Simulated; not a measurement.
# Ca2S: one candidate structure, part 2 of 2

Where does Ca2S go from the start given, anti-rutile type (P4_2/mnm, No. 136)?

DFT r2SCAN, scalar-relativistic, plane waves, PAW. Earlier steps stand in the parts before.

## 4. Relaxing cell and atoms

The input, input.yaml:

```yaml
crystal:
  lattice:
    - [6.7639830888, 0.0, 0.0]
    - [0.0, 6.7639830888, 0.0]
    - [0.0, 0.0, 3.9916829998]
  atoms:
    - { symbol: Ca, position: [0.2907967491, 0.2907967491, 0.0] }
    - { symbol: Ca, position: [0.2092032509, 0.7907967491, 0.5] }
    - { symbol: Ca, position: [0.7092032509, 0.7092032509, 0.0] }
    - { symbol: Ca, position: [0.7907967491, 0.2092032509, 0.5] }
    - { symbol: S, position: [0.0, 0.0, 0.0] }
    - { symbol: S, position: [0.5, 0.5, 0.5] }
basis:
  ecutwfc: 500
kpoints:
  mp_grid: { grid: [6, 6, 10] }
hamiltonian:
  xc: r2scan
scf:
  occupations: { method: gaussian, width: 0.1 }
output:
  forces: true
  stress: true
  eigenvalues: true
relax:
  adjacent_minimum: "off"
  f_tol: 0.01
  max_steps: 80
  cell: { stress_tol: 0.05 }
```

Started as:

```
> dft run input.yaml --threads 1 --pin off --max-ram 2560MiB --backend cpu --events-out ev --progress --plain --runs-dir out
```

Output, shortened:

```text
Warning: RAYON_NUM_THREADS=1 ignored (pool sized by the plan → 1); use --threads N
[...]
Pseudopotentials: kind: paw
Pseudopotential: Ca, paw, valence charge 10, recommended cutoff 500 eV (meta_gga), Ca.paw
Pseudopotential: S, paw, valence charge 6, recommended cutoff 500 eV (meta_gga), S.paw
Functional definition: r2SCAN
[...]
Crystal: 6 atoms, lattice volume = 182.625 Å³
Basis set: ecut = 500 eV, 4663 PW (Γ), exchange–correlation on 200×200×120 points (64 copies of the dense FFT grid, shifted against one another)
Bands: 32, of which v1, the nominal top of the filled ones, is band 26 counted from 1 (25 counted from 0)
Symmetry: 16 space group operations
Space group: P42/mnm (ITA 136), of the structure as read, at distance tolerance 5.7e-5 Å
k-points: 60 of 360
[...]
        0.000000      -0.000994       0.000000
        0.000000       0.000000       0.004082
  P = ⅓ Tr σ = 0.0007 GPa (0.007 kbar)
--- Band table (eV; the first three rows and the last of 60) ---
[...]
--- Relaxed structure (3 steps of the walk, 3 accepted, 1 SCFs on fresh bases) ---
  F+E_penalty+E_count = -9106.84750566 eV   max|allowed force component| = 7.656e-4 eV/Å   (the final SCF, on the basis selected at the relaxed cell)
  cell:  # Å, volume = 182.8290 Å³
    - [6.779935993938347, 4.5921842443891745e-34, 0.0]
    - [4.5921842443891745e-34, 6.779935993938347, 0.0]
    - [0.0, 0.0, 3.977350911850315]
  atoms:
    - { symbol: Ca, position: [0.28998844101711846, 0.28998844101711846, 0.0] }
    - { symbol: Ca, position: [0.21001155898288157, 0.7899884410171184, 0.49999999999999994] }
    - { symbol: Ca, position: [0.7100115589828818, 0.7100115589828818, 0.0] }
    - { symbol: Ca, position: [0.7899884410171184, 0.21001155898288157, 0.49999999999999994] }
    - { symbol: S, position: [-1.389184257980563e-19, 1.0686032753696632e-20, 0.0] }
    - { symbol: S, position: [0.5, 0.5, 0.49999999999999994] }
```

Wall time 3.4 min (1 thread of Arm Neoverse V1, shared host); peak memory 0.88 GiB.

Relaxation path:

| step | energy from step 1 (eV/cell) | largest force component (eV/Å) | pressure (GPa) | volume (Å³) |
| --- | --- | --- | --- | --- |
| 1 | 0.0000 | 0.0214 | 0.07 | 182.63 |
| 2 | -0.0006 | 0.0108 | -0.02 | 182.82 |
| 3 | -0.0011 | 0.0007 | 0.00 | 182.83 |
| 4 | -0.0012 | 0.0008 | 0.00 | 182.83 |

Step 1 is the start. Step 4 repeats the geometry before it on a plane-wave basis chosen anew for that cell, so its energy need not be comparable with the rows above.

|  | before | after | change |
| --- | --- | --- | --- |
| a (Å) | 6.764 | 6.780 | +0.2 % |
| b (Å) | 6.764 | 6.780 | +0.2 % |
| c (Å) | 3.992 | 3.977 | -0.4 % |
| volume (Å³/atom) | 30.44 | 30.47 | +0.1 % |
| shortest distance (Å) | 2.782 | 2.780 | 0.0 % |
| space group (0.01 Å) | P4_2/mnm | P4_2/mnm | same |

The run keeps the 16 symmetry operations of the start, so it could not have lowered the symmetry.

## 5. Results

What follows sums up all 2 parts. Changes of volume or cell count from the first structure of part 1.

Formation energies count from the elements, computed with the same settings in runs not shown here.

| quantity | value |
| --- | --- |
| cell | a = 6.780 Å, b = 6.780 Å, c = 3.977 Å, α = 90.00°, β = 90.00°, γ = 90.00° |
| space group | P4_2/mnm (No. 136) |
| volume | 30.47 Å³/atom |
| gap on the mesh | none (metal) |
| formation energy from the elements | -1.419 eV/atom |

In words: The space group stayed P4_2/mnm, and from the first guess the volume went from 27.45 to 30.47 Å³/atom. With -1.42 eV/atom it lies under the elements, which doesn't yet make it stable against other compounds of them. The final runs have no spin polarisation, so no magnetic state was tried and one may lie lower.
